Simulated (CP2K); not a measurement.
# C2H9BN2 (SMILES NBCCN) at PM6

Aim: the energy difference between two shapes of C2H9BN2 at PM6, from 2 runs. 

The calculation is run with CP2K 2026.2.

2 further runs of the same task are left out: 1 that didn't finish, 1 set aside as unsound or not needed.

### Step 1. The system as given

C2H9BN2 has 14 atoms, charge 0, and is taken as a singlet. As SMILES, `NBCCN`. The shape comes from a force field and isn't a relaxed structure. This is one conformer, not always the lowest.

Bond lengths: N1–B2 1.498 Å, B2–C3 1.607 Å, C3–C4 1.607 Å, C4–N5 1.388 Å, N1–H6 1.026 Å, N1–H7 1.093 Å, B2–H8 1.152 Å, C3–H9 1.117 Å, C3–H10 1.065 Å, C4–H11 1.086 Å, C4–H12 1.133 Å, N5–H13 0.987 Å, N5–H14 1.040 Å. Some angles: N1–B2–C3 121.4°, B2–C3–C4 110.2°, C3–C4–N5 113.1°, N1–B2–H8 118.6°, C3–B2–H8 119.8°, B2–N1–H6 111.4°, B2–N1–H7 106.0°, B2–C3–H9 106.9°, B2–C3–H10 108.2°, C4–C3–H9 107.4°.

### Step 2. A single-point energy at PM6

The input, job.inp:

```
&GLOBAL
  PROJECT_NAME job
  RUN_TYPE ENERGY
  PRINT_LEVEL MEDIUM
&END GLOBAL

&FORCE_EVAL
  METHOD QS
  &DFT
    CHARGE 0
    MULTIPLICITY 1
    # Quickstep
    &QS
      METHOD PM6
      EPS_DEFAULT 1.0E-10
      &SE
        &COULOMB
          CUTOFF [angstrom] 50
          RC_RANGE [angstrom] 0
        &END COULOMB
        &EXCHANGE
          CUTOFF [angstrom] 50
          RC_RANGE [angstrom] 0
        &END EXCHANGE
      &END SE
    &END QS
    # isolated system
    &POISSON
      PERIODIC NONE
      POISSON_SOLVER ANALYTIC
    &END POISSON
    # self-consistent field
    &SCF
      SCF_GUESS ATOMIC
      EPS_SCF 1.0E-06
      MAX_SCF 80
      ADDED_MOS 8
      &DIAGONALIZATION
        ALGORITHM STANDARD
      &END DIAGONALIZATION
      &MIXING
        METHOD DIRECT_P_MIXING
        ALPHA 0.4
      &END MIXING
    &END SCF
    # extra output
    &PRINT
      &MOMENTS
        PERIODIC F
        REFERENCE COM
        MAX_MOMENT 1
      &END MOMENTS
      &MO ON
        ENERGIES T
        OCCUPATION_NUMBERS T
        NDIGITS 6
        &EACH
          QS_SCF 0
        &END EACH
        ADD_LAST NUMERIC
      &END MO
      &HIRSHFELD OFF
      &END HIRSHFELD
    &END PRINT
  &END DFT
  # structure
  &SUBSYS
    &CELL
      ABC [angstrom] 20 19.9 19.8
      PERIODIC NONE
    &END CELL
    &COORD
      UNIT bohr
      N     -1.5473078     2.3995742     3.5133788
      B     -1.8734745     0.0427078     1.9789212
      C     -1.4195623     0.0326923    -1.0229088
      C      0.9790671    -1.6962182    -1.7124698
      N      3.2231169    -0.7933070    -0.6995766
      H      0.1876498     3.2076211     3.2068652
      H     -2.8383686     3.7911686     2.7000407
      H     -2.3347566    -1.8179165     3.0109006
      H     -0.9490205     2.0138811    -1.5781103
      H     -3.0976391    -0.6341921    -1.9099462
      H      0.9607368    -1.8249085    -3.7613109
      H      0.5058797    -3.6424471    -0.9539337
      H      4.5340199    -2.0448726    -1.1370482
      H      3.6452817     0.9112259    -1.5803780
    &END COORD
    &TOPOLOGY
      &CENTER_COORDINATES
      &END CENTER_COORDINATES
    &END TOPOLOGY
  &END SUBSYS
&END FORCE_EVAL
```

Command:

```console
$ OMP_NUM_THREADS=1 cp2k.psmp -i job.inp > job.out 2>&1
```

The log of the run, shortened:

```text
CP2K| version string:                                       CP2K version 2026.2
[...]
 GLOBAL| Method name                                                        CP2K
[...]
 GLOBAL| Run type                                                         ENERGY
[...]
                             - Atoms:                                         14
[...]
                             - Spherical basis functions:                     29
[...]
 Number of electrons:                                                         30
[...]
     1 P_Mix/Diag. 0.40E+00    0.0     0.82433333       -19.9814399080 -2.00E+01
[...]
    17 DIIS/Diag.  0.23E-06    0.0     0.00000040       -28.7216981032 -5.16E-12
  *** SCF run converged in    17 steps ***
  Core-core repulsion energy [eV]:                           2257.93459192622322
  Core Hamiltonian energy [eV]:                             -1243.92458686880445
  Two-electron integral energy [eV]:                        -3591.13431430910396
  Electronic energy [eV]:                                   -3039.49174402335620
  Total energy [eV]:                                         -781.55715209713298
  Atomic reference energy [eV]:                               781.90534005401435
  Heat of formation [kcal/mol]:                                 8.02940567032172
[...]
 SE_DIPOLE| Moment [Debye]         -0.42041500      -0.42400556       3.84345489
 SE_DIPOLE| Derivative [a.u.]       0.00000000       0.00000000       0.00000000
 ENERGY| Total FORCE_EVAL ( QS ) energy [hartree]            -28.721698103157109
[...]
```

It took 0.42 s on 1 thread of Arm Neoverse N1, shared host; peak memory 0.14 GiB.

### Step 3. The distorted shape

The input, job.inp:

```
&GLOBAL
    PROJECT_NAME job
    RUN_TYPE ENERGY
    PRINT_LEVEL MEDIUM
&END GLOBAL

&FORCE_EVAL
    METHOD QUICKSTEP
    &DFT
        &QS
            METHOD PM6
            EPS_DEFAULT 1.0E-10
            &SE
                &COULOMB
                    CUTOFF [angstrom] 50
                    RC_RANGE [angstrom] 0
                &END COULOMB
                &EXCHANGE
                    CUTOFF [angstrom] 50
                    RC_RANGE [angstrom] 0
                &END EXCHANGE
            &END SE
        &END QS
        # isolated system
        &POISSON
            PERIODIC NONE
            POISSON_SOLVER ANALYTIC
        &END POISSON
        &SCF
            SCF_GUESS ATOMIC
            EPS_SCF 1.0E-06
            MAX_SCF 80
            ADDED_MOS 8
            &DIAGONALIZATION
                ALGORITHM STANDARD
            &END DIAGONALIZATION
            &MIXING
                METHOD DIRECT_P_MIXING
                ALPHA 0.4
            &END MIXING
        &END SCF
        # extra output
        &PRINT
            &MOMENTS
                PERIODIC F
                REFERENCE COM
                MAX_MOMENT 1
            &END MOMENTS
            &MO ON
                ENERGIES T
                OCCUPATION_NUMBERS T
                NDIGITS 6
                &EACH
                    QS_SCF 0
                &END EACH
                ADD_LAST NUMERIC
            &END MO
            &HIRSHFELD OFF
            &END HIRSHFELD
        &END PRINT
    &END DFT
    &SUBSYS
        # vacuum box
        &CELL
            ABC 20 20 19.8
            PERIODIC NONE
        &END CELL
        &COORD
            UNIT bohr
            N     -1.5356085     2.4408515     3.5231241
            B     -1.9038934     0.0384767     1.9097213
            C     -1.4131089     0.0140010    -0.9952885
            C      0.9676324    -1.7291580    -1.6695390
            N      3.2499907    -0.7139348    -0.6884102
            H      0.1725811     3.2215484     3.2299520
            H     -2.7629213     3.8295848     2.6656741
            H     -2.2530883    -1.8257797     2.9829780
            H     -0.9555060     1.9788815    -1.6213510
            H     -3.0359641    -0.6815354    -1.9317442
            H      0.9219067    -1.7716504    -3.7504695
            H      0.5139431    -3.6571076    -0.9249661
            H      4.5709300    -2.0747114    -1.1592563
            H      3.6351320     0.9381848    -1.5281762
        &END COORD
        &TOPOLOGY
            &CENTER_COORDINATES
            &END CENTER_COORDINATES
        &END TOPOLOGY
    &END SUBSYS
&END FORCE_EVAL
```

Command:

```console
$ OMP_NUM_THREADS=1 cp2k.psmp -i job.inp > job.out 2>&1
```

The log of the run, shortened:

```text
CP2K| version string:                                       CP2K version 2026.2
[...]
 GLOBAL| Method name                                                        CP2K
[...]
 GLOBAL| Run type                                                         ENERGY
[...]
                             - Atoms:                                         14
[...]
                             - Spherical basis functions:                     29
[...]
 Number of electrons:                                                         30
[...]
     1 P_Mix/Diag. 0.40E+00    0.0     0.82759625       -19.9929183475 -2.00E+01
[...]
    17 DIIS/Diag.  0.20E-06    0.0     0.00000034       -28.7240101980 -4.21E-12
  *** SCF run converged in    17 steps ***
  Core-core repulsion energy [eV]:                           2256.54277150877670
  Core Hamiltonian energy [eV]:                             -1243.75053085463583
  Two-electron integral energy [eV]:                        -3588.82461610441987
  Electronic energy [eV]:                                   -3038.16283890684554
  Total energy [eV]:                                         -781.62006739806884
  Atomic reference energy [eV]:                               781.90534005401435
  Heat of formation [kcal/mol]:                                 6.57854424878089
[...]
 SE_DIPOLE| Moment [Debye]         -0.41669534      -0.15921316       4.25047114
 SE_DIPOLE| Derivative [a.u.]       0.00000000       0.00000000       0.00000000
 ENERGY| Total FORCE_EVAL ( QS ) energy [hartree]            -28.724010198024004
[...]
```

It took 0.43 s on 1 thread of Arm Neoverse N1, shared host; peak memory 0.14 GiB.

### Step 4. Results

Level: PM6.

| quantity | value |
| --- | --- |
| first shape: total energy | -28.72170 Eh |
| first shape: dipole moment | 3.89 D |
| first shape: HOMO energy | -8.98 eV |
| first shape: LUMO energy | 0.57 eV |
| first shape: HOMO–LUMO gap | 9.55 eV |
| first shape: heat of formation | 8.0 kcal/mol |
| distorted shape: total energy | -28.72401 Eh |
| distorted shape: dipole moment | 4.27 D |
| distorted shape: HOMO energy | -9.08 eV |
| distorted shape: LUMO energy | 0.50 eV |
| distorted shape: HOMO–LUMO gap | 9.58 eV |
| distorted shape: heat of formation | 6.6 kcal/mol |
| energy change with the atoms displaced | -0.063 eV |

**Reading.** With the atoms displaced the energy falls by 0.06 eV (6.1 kJ/mol). The first shape isn't relaxed at this level, so the change isn't measured from a minimum.
